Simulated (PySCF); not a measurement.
# C3H11PSi2: electronic excitations at several levels of theory, part 2 of 2

PySCF 2.14.0. Atoms count from 0. Earlier steps stand in the parts before.

**6. TDDFT and polarisability: B3LYP/def2-SVPD**

The job: settings as JSON, then the geometry in Å.

```
{"job": {"kind": "uv", "xc": "B3LYP", "basis": "def2-SVPD", "ip": true}, "charge": 0, "multiplicity": 1}
C     -1.559406    -0.030438     1.239246
C     -1.281064    -0.503879     0.015396
C     -1.278600    -1.971122    -0.302866
Si    -0.789096     0.695904    -1.342611
P      1.323051     0.123465    -1.947945
Si     2.197087     0.400193     0.121069
H     -1.811753    -0.703714     2.068123
H     -1.547254     1.040231     1.465724
H     -1.549010    -2.579594     0.573691
H     -0.284380    -2.297905    -0.653210
H     -1.984713    -2.204142    -1.116954
H     -0.878718     2.098460    -0.833286
H     -1.662343     0.549123    -2.548827
H      1.684774     1.423781    -2.416722
H      3.672938     0.590469    -0.017407
H      1.938675    -0.850209     0.893836
H      1.625902     1.562647     0.870491
```

With the program's defaults for keys left out, this is: TDDFT B3LYP/def2-SVPD, vertical, gas phase, core orbitals frozen in the response.

The log of the run:

```text
coarse grid: 14952 points
cycle   1  E = -1040.7906389210  dE =  6.484e-02  |g| = 3.616e-01  |ddm| = 5.476e+00
cycle   2  E = -1040.7763981723  dE =  1.424e-02  |g| = 4.229e-01  |ddm| = 1.487e+00
cycle   3  E = -1040.8278145147  dE = -5.142e-02  |g| = 5.071e-02  |ddm| = 8.220e-01
cycle   4  E = -1040.8281956270  dE = -3.811e-04  |g| = 3.769e-02  |ddm| = 1.475e-01
cycle   5  E = -1040.8285654212  dE = -3.698e-04  |g| = 8.407e-03  |ddm| = 6.162e-02
cycle   6  E = -1040.8285847070  dE = -1.929e-05  |g| = 2.234e-03  |ddm| = 1.675e-02
cycle   7  E = -1040.8285863610  dE = -1.654e-06  |g| = 4.577e-04  |ddm| = 5.592e-03
final grid: 128496 points
cycle   8  E = -1040.9632253623  dE = -2.621e-05  |g| = 3.831e-03  |ddm| = 9.560e-02
cycle   9  E = -1040.9632228227  dE =  2.540e-06  |g| = 4.867e-03  |ddm| = 1.527e-02
cycle  10  E = -1040.9632294420  dE = -6.619e-06  |g| = 7.123e-04  |ddm| = 8.160e-03
cycle  11  E = -1040.9632295685  dE = -1.266e-07  |g| = 1.754e-04  |ddm| = 1.164e-03
cycle  12  E = -1040.9632295763  dE = -7.809e-09  |g| = 5.894e-05  |ddm| = 4.357e-04
cycle  13  E = -1040.9632295775  dE = -1.188e-09  |g| = 1.349e-05  |ddm| = 1.559e-04
cycle  14  E = -1040.9632295776  dE = -5.389e-11  |g| = 3.642e-06  |ddm| = 3.011e-05
converged SCF energy = -1040.9632295776

Static polarisability (au): isotropic 122.545, principal 108.166 125.928 133.542

Singlet excitations
state   eV       nm        f      main configurations
  1   5.5409    223.8   0.04827   H->L 0.85
  2   5.8679    211.3   0.03647   H->L+1 0.86
  3   6.1221    202.5   0.01927   H->L+3 0.56, H->L+2 0.37
  4   6.2173    199.4   0.03565   H->L+2 0.52, H->L+3 0.38
  5   6.3972    193.8   0.08052   H-1->L 0.46, H-1->L+1 0.32, H-2->L 0.09
  6   6.4673    191.7   0.06180   H-1->L+1 0.58, H-1->L 0.21, H-2->L 0.08
  7   6.5651    188.9   0.00481   H-3->L 0.68, H-2->L 0.18
  8   6.6595    186.2   0.00372   H->L+4 0.47, H->L+5 0.36, H-1->L+2 0.09
  9   6.7461    183.8   0.02292   H->L+5 0.44, H-1->L+3 0.24, H->L+4 0.19
 10   6.7938    182.5   0.00282   H-1->L+3 0.50, H-2->L 0.20, H-3->L 0.11

Triplet excitations (Tamm-Dancoff, eV): 4.1541 5.2499 5.3891 5.4699
Vertical ionisation energy (delta-SCF) = 8.8505 eV
```

It took 1.8 min on 1 thread, shared host.

Key values: HOMO -6.99 eV, LUMO -0.73 eV; lowest singlet 5.54 eV.

**7. Excited states and response: PBE0/def2-SVPD**

Same as in step 6 but for these lines:

```diff
@@ -1,2 +1,2 @@
-{"job": {"kind": "uv", "xc": "B3LYP", "basis": "def2-SVPD", "ip": true}, "charge": 0, "multiplicity": 1}
+{"job": {"kind": "uv", "xc": "PBE0", "basis": "def2-SVPD", "ip": true}, "charge": 0, "multiplicity": 1}
 C     -1.559406    -0.030438     1.239246
```

Level: TDDFT PBE0/def2-SVPD, vertical, gas phase, core orbitals frozen in the response.

The log of the run:

```text
coarse grid: 14952 points
cycle   1  E = -1040.2238932096  dE =  7.566e-02  |g| = 3.103e-01  |ddm| = 5.135e+00
cycle   2  E = -1040.2197895745  dE =  4.104e-03  |g| = 3.336e-01  |ddm| = 1.229e+00
cycle   3  E = -1040.2516625820  dE = -3.187e-02  |g| = 4.180e-02  |ddm| = 6.453e-01
cycle   4  E = -1040.2519192184  dE = -2.566e-04  |g| = 3.078e-02  |ddm| = 1.220e-01
cycle   5  E = -1040.2521643230  dE = -2.451e-04  |g| = 6.368e-03  |ddm| = 5.278e-02
cycle   6  E = -1040.2521755072  dE = -1.118e-05  |g| = 1.581e-03  |ddm| = 1.324e-02
cycle   7  E = -1040.2521763203  dE = -8.130e-07  |g| = 3.577e-04  |ddm| = 4.183e-03
final grid: 128496 points
cycle   8  E = -1040.3782038297  dE = -2.482e-05  |g| = 5.734e-03  |ddm| = 1.012e-01
cycle   9  E = -1040.3781996516  dE =  4.178e-06  |g| = 6.857e-03  |ddm| = 2.223e-02
cycle  10  E = -1040.3782133012  dE = -1.365e-05  |g| = 7.000e-04  |ddm| = 1.274e-02
cycle  11  E = -1040.3782134221  dE = -1.209e-07  |g| = 2.196e-04  |ddm| = 1.362e-03
cycle  12  E = -1040.3782134343  dE = -1.218e-08  |g| = 7.403e-05  |ddm| = 5.294e-04
cycle  13  E = -1040.3782134360  dE = -1.689e-09  |g| = 1.950e-05  |ddm| = 1.909e-04
cycle  14  E = -1040.3782134361  dE = -1.050e-10  |g| = 2.585e-06  |ddm| = 4.111e-05
converged SCF energy = -1040.3782134361

Static polarisability (au): isotropic 121.891, principal 107.581 125.282 132.811

Singlet excitations
state   eV       nm        f      main configurations
  1   5.7100    217.1   0.04759   H->L 0.82, H->L+1 0.09
  2   5.9843    207.2   0.04757   H->L+1 0.81
  3   6.2847    197.3   0.02057   H->L+3 0.45, H->L+2 0.45
  4   6.3689    194.7   0.02961   H->L+3 0.46, H->L+2 0.41
  5   6.5380    189.6   0.10772   H-1->L 0.55, H-1->L+1 0.23
  6   6.6179    187.3   0.04001   H-3->L 0.32, H-1->L+1 0.27, H-2->L 0.18
  7   6.6452    186.6   0.02866   H-1->L+1 0.38, H-3->L 0.38
  8   6.7848    182.7   0.00692   H->L+5 0.62, H->L+4 0.25
  9   6.8833    180.1   0.02387   H->L+4 0.52, H->L+5 0.24
 10   6.9854    177.5   0.00184   H-1->L+3 0.63, H-2->L 0.17

Triplet excitations (Tamm-Dancoff, eV): 4.0731 5.2656 5.4488 5.5492
Vertical ionisation energy (delta-SCF) = 8.8829 eV
```

Run time: 2 min. Hardware: 1 thread, shared host.

This run: HOMO -7.20 eV, LUMO -0.53 eV; lowest singlet 5.71 eV.

**8. Excited states and response: BHandHLYP/def2-SVPD**

Same as in step 7 but for these lines:

```diff
@@ -1,2 +1,2 @@
-{"job": {"kind": "uv", "xc": "PBE0", "basis": "def2-SVPD", "ip": true}, "charge": 0, "multiplicity": 1}
+{"job": {"kind": "uv", "xc": "BHandHLYP", "basis": "def2-SVPD", "ip": true}, "charge": 0, "multiplicity": 1}
 C     -1.559406    -0.030438     1.239246
```

Method: TDDFT BHandHLYP/def2-SVPD, vertical, gas phase, core orbitals frozen in the response.

The log of the run:

```text
coarse grid: 14952 points
cycle   1  E = -1040.6985272500  dE =  1.478e-01  |g| = 2.768e-01  |ddm| = 5.057e+00
cycle   2  E = -1040.7193478289  dE = -2.082e-02  |g| = 1.596e-01  |ddm| = 1.001e+00
cycle   3  E = -1040.7267195975  dE = -7.372e-03  |g| = 4.430e-02  |ddm| = 4.190e-01
cycle   4  E = -1040.7273245460  dE = -6.049e-04  |g| = 1.163e-02  |ddm| = 1.245e-01
cycle   5  E = -1040.7273600713  dE = -3.553e-05  |g| = 4.171e-03  |ddm| = 2.724e-02
cycle   6  E = -1040.7273648356  dE = -4.764e-06  |g| = 7.718e-04  |ddm| = 7.535e-03
final grid: 128496 points
cycle   7  E = -1040.8142461445  dE = -1.218e-05  |g| = 2.019e-03  |ddm| = 5.582e-02
cycle   8  E = -1040.8142465821  dE = -4.376e-07  |g| = 1.699e-03  |ddm| = 8.293e-03
cycle   9  E = -1040.8142473898  dE = -8.078e-07  |g| = 1.214e-04  |ddm| = 2.952e-03
cycle  10  E = -1040.8142473942  dE = -4.318e-09  |g| = 9.761e-05  |ddm| = 5.755e-04
cycle  11  E = -1040.8142473968  dE = -2.623e-09  |g| = 2.024e-05  |ddm| = 2.097e-04
cycle  12  E = -1040.8142473969  dE = -1.389e-10  |g| = 7.533e-06  |ddm| = 4.986e-05
converged SCF energy = -1040.8142473969

Static polarisability (au): isotropic 118.648, principal 104.785 121.687 129.471

Singlet excitations
state   eV       nm        f      main configurations
  1   6.2061    199.8   0.00392   H->L+1 0.56, H->L 0.20
  2   6.4296    192.8   0.19767   H->L 0.63, H->L+3 0.15, H->L+1 0.11
  3   6.6269    187.1   0.08191   H->L+2 0.58, H->L+3 0.17
  4   6.7335    184.1   0.04739   H->L+3 0.48, H->L+2 0.19
  5   6.8837    180.1   0.10680   H-1->L 0.60, H-3->L 0.17
  6   7.0862    175.0   0.03372   H-1->L+1 0.44, H->L+4 0.14, H-3->L 0.11
  7   7.1113    174.3   0.02080   H-3->L 0.29, H-1->L 0.19, H->L+6 0.08
  8   7.2143    171.9   0.00143   H->L+5 0.37, H->L+4 0.26, H-1->L+1 0.11
  9   7.4616    166.2   0.03277   H->L+6 0.38, H->L+4 0.16, H->L+5 0.09
 10   7.5366    164.5   0.01953   H-1->L+3 0.55, H-2->L+1 0.09

Triplet excitations (Tamm-Dancoff, eV): 4.0261 5.4659 5.6747 6.0527
Vertical ionisation energy (delta-SCF) = 8.9403 eV
```

Wall time 1.7 min (1 thread, shared host).

In short: HOMO -8.11 eV, LUMO 0.51 eV; lowest singlet 6.21 eV.

**9. Side by side: electronic excitations**

Excitations and ground-state properties, with basis size and wall time:

```tsv
run	lowest singlet (eV)	brightest (eV)	f	gap (eV)	α (Å³)	μ (D)	functions	time
HF/def2-SVPD	6.68	6.93	0.461	11.88	17.02	1.04	220	30 s
LDA/def2-SVPD	4.72	5.72	0.039	4.57	19.08	0.79	220	1.8 min
PBE/def2-SVPD	4.84	6.26	0.040	4.68	18.67	0.81	220	3.4 min
B3LYP/def2-SVPD	5.54	6.40	0.081	6.26	18.16	0.82	220	1.8 min
PBE0/def2-SVPD	5.71	6.54	0.108	6.67	18.06	0.87	220	2 min
BHandHLYP/def2-SVPD	6.21	6.43	0.198	8.62	17.58	0.89	220	1.7 min
```

**10. What came out**

What follows sums up all 2 parts.

| quantity | value |
| --- | --- |
| point group | C1 |
| rotational constants (main isotopes) | 2.26, 1.22, 1.04 GHz |
| lowest singlet (HF/def2-SVPD) | 6.68 eV (186 nm), f = 0.003 |
| brightest single state of those computed | state 2, 6.93 eV, f = 0.461 |
| lowest triplet | 3.53 eV |
| vertical ionisation energy (ΔSCF) | 8.18 eV |
| range of the lowest singlet | 4.72 to 6.68 eV |

Single values in the summary come from the first run of each kind that ended normally (HF/def2-SVPD), which need not be the best level. Over 9 steps the energy fell by 0.164 eV; of the close pairs, P4–H13 changed most, 1.379 to 1.429 Å. The first singlet state (HOMO→LUMO 0.23, HOMO→LUMO+5 0.15) lies at 6.68 eV and is weak; of the 10 states computed, the strongest absorption comes from state 2 at 6.93 eV (the last state computed is bright too, and its partners may lie past the list). The lowest triplet lies 3.14 eV below the lowest singlet (triplets in Tamm-Dancoff, singlets in full TDDFT). At HF/def2-SVPD, the highest states lie near or above the ionisation energy, where they hang on the basis. The orbital energy would give 9.52 eV for ionisation, ΔSCF gives 8.18 eV. The lowest singlet runs from 4.72 eV (LDA/def2-SVPD) to 6.68 eV (HF/def2-SVPD), while the orbital gap spans 4.57 to 11.88 eV: the excitation energy moves far less from run to run than the orbital gap does. The lowest state need not be the same one in every run.
